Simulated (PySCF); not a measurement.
# triplet GeH2Cl−: levels of theory compared

Aim: a comparison of 6 runs (UMP2/STO-3G, NEVPT2(4,4)/STO-3G, UCCSDT/STO-3G, ROCCSD(T)/STO-3G, UCCSD(T)/STO-3G, FCI/STO-3G) of triplet GeH2Cl−. The job is set up through a Python script.

Program for the calculation: PySCF 2.14.0.

12 further runs of the same task are left out: 12 set aside as unsound or not needed.

## (1) Starting point

The species is GeH2Cl− (4 atoms), meant as a triplet with charge -1. As SMILES of the parent species, `[Cl][GeH2-]`. Geometry: a GFN2-xTB relaxation, a rough one for these elements and not checked as a minimum. That shape belongs to the parent species and isn't relaxed for this state.

Bond lengths: Cl1–Ge2 2.321 Å, Ge2–H3 1.756 Å, Ge2–H4 1.757 Å. Angles: Cl1–Ge2–H3 93.9°, Cl1–Ge2–H4 93.5°, H3–Ge2–H4 86.7°.

## (2) The energy at UMP2/STO-3G (run 1)

Contents of job.py:

```python
from pyscf import gto, scf, mp

mol = gto.M(
    atom='''
Cl  -1.566020   0.389730   1.014420
Ge   0.036260  -0.806600  -0.163840
H    0.151880   0.384060  -1.448900
H    1.377880   0.032810   0.598330
''',
    spin=2,
    basis='sto-3g',
    charge=-1,
    verbose=3,
    max_memory=1860,
)

hf = scf.UHF(mol)
hf.conv_tol = 1e-10
hf.kernel()
if not hf.converged:
    hf = hf.newton().run(hf.mo_coeff, hf.mo_occ)

pt = mp.MP2(hf, frozen=14).run()
energy = pt.e_tot
print(f'total energy: {energy:.8f} hartree')
```

Started as:

```bash
OMP_NUM_THREADS=1 python job.py
```

The log of the run:

```text
WARN: HOMO -0.111136715016776 >= LUMO -0.409994665514307

converged SCF energy = -2507.18313472356  <S^2> = 2.0078835  2S+1 = 3.0052511
E(UMP2) = -2507.21460690818  E_corr = -0.031472184624576
E(SCS-UMP2) = -2507.21975887578  E_corr = -0.0366241522195518
total energy: -2507.21460691 hartree
```

Run time: 0.7 s. Hardware: 1 thread of Intel Xeon Platinum 8488C (Sapphire Rapids), shared host; peak memory 0.12 GiB.

## (3) The energy at NEVPT2(4,4)/STO-3G (run 2)

Contents of calc.py:

```python
import numpy
from pyscf import gto, scf, mp, mcscf, mrpt

mol = gto.M(
    atom=[
    ('Cl', (-1.566020, 0.389730, 1.014420)),
    ('Ge', (0.036260, -0.806600, -0.163840)),
    ('H', (0.151880, 0.384060, -1.448900)),
    ('H', (1.377880, 0.032810, 0.598330)),
],
    verbose=4,
    max_memory=1860,
    spin=2,
    basis='sto-3g',
    charge=-1,
)

hf = mol.ROHF()
hf.conv_tol = 1e-10
hf.kernel()
if not hf.converged:
    hf = hf.newton().run(hf.mo_coeff, hf.mo_occ)

pt = mp.MP2(scf.addons.convert_to_uhf(hf)).run()
noons, natorbs = mcscf.addons.make_natural_orbitals(pt)
print('natural occupations', numpy.round(noons[:40], 4))
cas = mcscf.CASSCF(hf, 4, 4)
cas.fix_spin_(ss=2.0)
cas.natorb = True
cas.kernel(natorbs)
e_pt2 = mrpt.NEVPT(cas).kernel()
e_final = cas.e_tot + e_pt2
print('E(%s) = %.9f' % ('NEVPT2', e_final))
```

Started as:

```bash
OMP_NUM_THREADS=1 python calc.py
```

The log of the run:

```text
PySCF version 2.14.0

[... 58 lines left out ...]
converged SCF energy = -2507.18223500158
[... 84 lines left out ...]
1-step CASSCF converged in  18 macro (100 JK  32 micro) steps
[... 14 lines left out ...]
CASSCF energy = -2507.19161312757
[... 26 lines left out ...]
Nevpt2 Energy = -0.029917825096600
E(NEVPT2) = -2507.221530953
```

Wall time 1.8 s (1 thread of Intel Xeon Platinum 8488C (Sapphire Rapids), shared host); peak memory 0.12 GiB.

## (4) A single-point energy at UCCSDT/STO-3G (run 3)

Contents of geometry.xyz:

```xyz
4

Cl    -1.566020     0.389730     1.014420
Ge     0.036260    -0.806600    -0.163840
H      0.151880     0.384060    -1.448900
H      1.377880     0.032810     0.598330
```

Contents of run.py:

```python
from pyscf import gto, cc

molecule = gto.Mole()
molecule.atom = 'geometry.xyz'
molecule.charge = -1
molecule.spin = 2
molecule.basis = 'sto-3g'
molecule.max_memory = 1860
molecule.verbose = 4
molecule.build()

mf = molecule.UHF()
mf.conv_tol = 1e-10
mf.kernel()
if not mf.converged:
    mf = mf.newton().run(mf.mo_coeff, mf.mo_occ)

mycc = cc.CCSDT(mf, frozen=14)
mycc.kernel()
energy = mycc.e_tot
print(f'total energy: {energy:.8f} hartree')
```

Started as:

```bash
OMP_NUM_THREADS=1 python run.py
```

The log of the run:

```text
PySCF version 2.14.0

[... 98 lines left out ...]
converged SCF energy = -2507.18313472356  <S^2> = 2.0078835  2S+1 = 3.0052511
[... 21 lines left out ...]
WARN: A large `blksize_v_aab` is being used, which may cause large memory consumption
[... 32 lines left out ...]
UCCSDT converged
[... 3 lines left out ...]
total energy: -2507.23557216 hartree
```

Run time: 3.3 s. Hardware: 1 thread of Intel Xeon Platinum 8488C (Sapphire Rapids), shared host; peak memory 0.12 GiB.

Runs 4 to 5 aren't shown in full; the table further down has their settings and results.

## (5) A single-point energy at FCI/STO-3G (run 6)

Contents of job.py:

```python
from pyscf import gto, mcscf

molecule = gto.M(
    atom='''
Cl    -1.566020     0.389730     1.014420
Ge     0.036260    -0.806600    -0.163840
H      0.151880     0.384060    -1.448900
H      1.377880     0.032810     0.598330
''',
    max_memory=1860,
    verbose=3,
    charge=-1,
    spin=2,
    basis='sto-3g',
)

calc0 = molecule.ROHF()
calc0.conv_tol = 1e-10
calc0.kernel()
if not calc0.converged:
    calc0 = calc0.newton().run(calc0.mo_coeff, calc0.mo_occ)

cas = mcscf.CASCI(calc0, calc0.mo_coeff.shape[-1] - 14, (molecule.nelec[0] - 14, molecule.nelec[1] - 14))  # full CI above the frozen core
cas.fix_spin_(ss=2.0)
cas.kernel()
e_tot = cas.e_tot
print('E(%s) = %.9f' % ('FCI', e_tot))
```

Started as:

```bash
OMP_NUM_THREADS=1 python job.py
```

The log of the run:

```text
converged SCF energy = -2507.18223500158
CASCI E = -2507.23554344889  E(CI) = -139.877471872735  S^2 = 2.0000000
E(FCI) = -2507.235543449
```

Wall time 3.6 s (1 thread of Intel Xeon Platinum 8488C (Sapphire Rapids), shared host); peak memory 0.15 GiB.

## (6) The series

```csv
run,level,frozen core orbitals,active selection,energy (Eh),correlation energy (mEh),⟨S²⟩,wall time
1,UMP2/STO-3G,14,–,-2507.214607,-31.5,2.008,0.7 s
2,"NEVPT2(4,4)/STO-3G",–,mp2 natural orbitals,-2507.221531,–,–,1.8 s
3,UCCSDT/STO-3G,14,–,-2507.235572,-52.4,2.008,3.3 s
4,ROCCSD(T)/STO-3G,14,–,-2507.235238,-53.0,2.000,1.3 s
5,UCCSD(T)/STO-3G,14,–,-2507.235239,-52.1,2.008,0.91 s
6,FCI/STO-3G,14,–,-2507.235543,-53.3,–,3.6 s
```

## (7) Summary of results

| quantity | value |
| --- | --- |
| run 6: total energy | -2507.23554 Eh |
| run 6: correlation energy (14 core orbitals frozen) | -53.3 mEh |

What this shows: Against full CI in this basis: UMP2 +20.9 mEh; UCCSDT -0.0 mEh; ROCCSD(T) +0.3 mEh; UCCSD(T) +0.3 mEh. In runs 1, 2, 3, 4, 5, 6 the HOMO lies above zero, so the outermost electron may be held by the basis alone. In runs 1, 2, 3, 4, 5, 6 the basis is minimal, so the values are rough. All runs together took 12 s, the longest 3.6 s.
